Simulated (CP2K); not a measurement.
**GFN2-xTB run of CH4OSSi (SMILES S[SiH]1CO1)**

Aim: the energy change on altering one bond length of CH4OSSi at GFN2-xTB, from 2 runs. 

The calculation is run with CP2K 2026.2.

## Step 1: Starting point

CH4OSSi: 8 atoms, total charge 0, spin state singlet. SMILES: `S[SiH]1CO1`. The shape is that of a GFN2-xTB optimisation. This is one conformer, not always the lowest.

Bond lengths: S1–Si2 2.133 Å, Si2–C3 1.842 Å, Si2–O4 1.641 Å, C3–O4 1.475 Å, S1–H5 1.325 Å, Si2–H6 1.439 Å, C3–H7 1.081 Å, C3–H8 1.080 Å. Some angles: S1–Si2–C3 121.4°, S1–Si2–O4 114.6°, C3–Si2–O4 49.7°, Si2–C3–O4 58.0°, Si2–O4–C3 72.3°, S1–Si2–H6 114.3°, C3–Si2–H6 122.0°, O4–Si2–H6 117.9°, Si2–S1–H5 95.6°, Si2–C3–H7 122.8°.

## Step 2: A single-point energy at GFN2-xTB

run.inp

```
&GLOBAL
   PROJECT_NAME run
   RUN_TYPE ENERGY
   PRINT_LEVEL MEDIUM
&END GLOBAL

&FORCE_EVAL
   METHOD QUICKSTEP
   &DFT
      # Quickstep
      &QS
         METHOD XTB
         EPS_DEFAULT 1.0E-10
         &XTB
            GFN_TYPE TBLITE
            &TBLITE
               METHOD GFN2
            &END TBLITE
            CHECK_ATOMIC_CHARGES F
         &END XTB
      &END QS
      &POISSON
         PERIODIC NONE
         POISSON_SOLVER ANALYTIC
      &END POISSON
      # SCF settings
      &SCF
         SCF_GUESS ATOMIC
         EPS_SCF 1.0E-06
         MAX_SCF 150
         ADDED_MOS 8
         &DIAGONALIZATION
            ALGORITHM STANDARD
         &END DIAGONALIZATION
         &MIXING
            METHOD DIRECT_P_MIXING
            ALPHA 0.4
         &END MIXING
         &SMEAR ON
            METHOD FERMI_DIRAC
            ELECTRONIC_TEMPERATURE [K] 300
         &END SMEAR
      &END SCF
      # extra output
      &PRINT
         &MOMENTS
            PERIODIC F
            REFERENCE COM
            MAX_MOMENT 1
         &END MOMENTS
         &MO ON
            ENERGIES T
            OCCUPATION_NUMBERS T
            NDIGITS 6
            &EACH
               QS_SCF 0
            &END EACH
            ADD_LAST NUMERIC
         &END MO
         &HIRSHFELD OFF
         &END HIRSHFELD
      &END PRINT
   &END DFT
   # structure
   &SUBSYS
      &CELL
         ABC 16.5 15.8 14.1
         PERIODIC NONE
      &END CELL
      &COORD
         S     -1.946680     0.780390    -0.964720
         Si     0.028590     0.753560    -0.160590
         C      0.954280    -0.824130     0.059920
         O      0.213250    -0.191870     1.167480
         H     -2.494350     0.077000     0.015820
         H      0.691100     2.030550    -0.174500
         H      0.537940    -1.787380    -0.198800
         H      2.015880    -0.838120     0.255400
      &END COORD
      &TOPOLOGY
         &CENTER_COORDINATES
         &END CENTER_COORDINATES
      &END TOPOLOGY
   &END SUBSYS
&END FORCE_EVAL
```

The run is started by

```bash
$ OMP_NUM_THREADS=1 cp2k.psmp run.inp > run.out
```

Log:

```text
CP2K| version string:                                       CP2K version 2026.2
[...]
 GLOBAL| Method name                                                        CP2K
[...]
 GLOBAL| Run type                                                         ENERGY
[...]
                             - Atoms:                                          8
[...]
                             - Spherical basis functions:                     30
[...]
 Number of electrons:                                                         24
[...]
  *** SCF run converged in    22 steps ***
[...]
  Fermi energy:                                                -0.26020254451680
[...]
 TB_DIPOLE| Moment [Debye]          0.85000358       0.44770387      -1.01414380
 TB_DIPOLE| Derivative [a.u.]       0.00000000       0.00000000       0.00000000
[...]
 ENERGY| Total FORCE_EVAL ( QS ) energy [hartree]            -13.224211153102656
[...]
```

It took 0.42 s on 1 thread of Arm Neoverse N1, shared host; peak memory 0.14 GiB.

## Step 3: The distorted shape

calc.inp

```
&FORCE_EVAL
   METHOD Quickstep
   &DFT
      &QS
         METHOD XTB
         EPS_DEFAULT 1.0E-10
         &XTB
            GFN_TYPE TBLITE
            &TBLITE
               METHOD GFN2
            &END TBLITE
            CHECK_ATOMIC_CHARGES F
         &END XTB
      &END QS
      &POISSON
         PERIODIC NONE
         POISSON_SOLVER ANALYTIC
      &END POISSON
      &SCF
         SCF_GUESS ATOMIC
         EPS_SCF 1.0E-06
         MAX_SCF 150
         ADDED_MOS 8
         &DIAGONALIZATION
            ALGORITHM STANDARD
         &END DIAGONALIZATION
         &MIXING
            METHOD DIRECT_P_MIXING
            ALPHA 0.4
         &END MIXING
         &SMEAR ON
            METHOD FERMI_DIRAC
            ELECTRONIC_TEMPERATURE [K] 300
         &END SMEAR
      &END SCF
      # extra output
      &PRINT
         &MOMENTS
            PERIODIC F
            REFERENCE COM
            MAX_MOMENT 1
         &END MOMENTS
         &MO ON
            ENERGIES T
            OCCUPATION_NUMBERS T
            NDIGITS 6
            &EACH
               QS_SCF 0
            &END EACH
            ADD_LAST NUMERIC
         &END MO
         &HIRSHFELD OFF
         &END HIRSHFELD
      &END PRINT
   &END DFT
   # structure
   &SUBSYS
      # vacuum box
      &CELL
         ABC 16.5 15.7 14.1
         PERIODIC NONE
      &END CELL
      &COORD
         S     -1.988321     0.684048    -0.990596
         Si    -0.013051     0.657218    -0.186466
         C      0.912639    -0.920472     0.034044
         O      0.171609    -0.288212     1.141604
         H     -2.535991    -0.019342    -0.010056
         H      0.649459     1.934208    -0.200376
         H      0.537940    -1.787380    -0.198800
         H      1.974239    -0.934462     0.229524
      &END COORD
      &TOPOLOGY
         &CENTER_COORDINATES
         &END CENTER_COORDINATES
      &END TOPOLOGY
   &END SUBSYS
&END FORCE_EVAL

&GLOBAL
   PROJECT calc
   RUN_TYPE ENERGY
   PRINT_LEVEL MEDIUM
&END GLOBAL
```

The run is started by

```bash
$ OMP_NUM_THREADS=1 cp2k.psmp -i calc.inp -o calc.out
```

Log:

```text
CP2K| version string:                                       CP2K version 2026.2
[...]
 GLOBAL| Method name                                                        CP2K
[...]
 GLOBAL| Run type                                                         ENERGY
[...]
                             - Atoms:                                          8
[...]
                             - Spherical basis functions:                     30
[...]
 Number of electrons:                                                         24
[...]
  *** SCF run converged in    22 steps ***
[...]
  Fermi energy:                                                -0.25994413910990
[...]
 TB_DIPOLE| Moment [Debye]          0.80350067       0.42185365      -1.03949729
 TB_DIPOLE| Derivative [a.u.]       0.00000000       0.00000000       0.00000000
[...]
 ENERGY| Total FORCE_EVAL ( QS ) energy [hartree]            -13.215362537269179
[...]
```

Run time: 0.42 s. Hardware: 1 thread of Arm Neoverse N1, shared host; peak memory 0.14 GiB.

## Step 4: Summary of results

Level: GFN2-xTB.

| quantity | value |
| --- | --- |
| first shape: total energy | -13.22421 Eh |
| first shape: dipole moment (from atomic charges alone) | 1.40 D |
| first shape: HOMO energy | -10.60 eV |
| first shape: LUMO energy | -6.18 eV |
| first shape: HOMO–LUMO gap | 4.42 eV |
| distorted shape: total energy | -13.21536 Eh |
| distorted shape: dipole moment (from atomic charges alone) | 1.38 D |
| distorted shape: HOMO energy | -10.60 eV |
| distorted shape: LUMO energy | -6.18 eV |
| distorted shape: HOMO–LUMO gap | 4.43 eV |
| energy change with the C3–H7 bond shortened from 1.081 to 0.973 Å | 0.241 eV |

**Reading.** With the C3–H7 bond shortened from 1.081 to 0.973 Å the energy rises by 0.24 eV (5.6 kcal/mol). The dipole (first shape) comes from point charges on the atoms alone, without atomic dipoles, so it is partial. The dipole (distorted shape) comes from point charges on the atoms alone, without atomic dipoles, so it is partial.
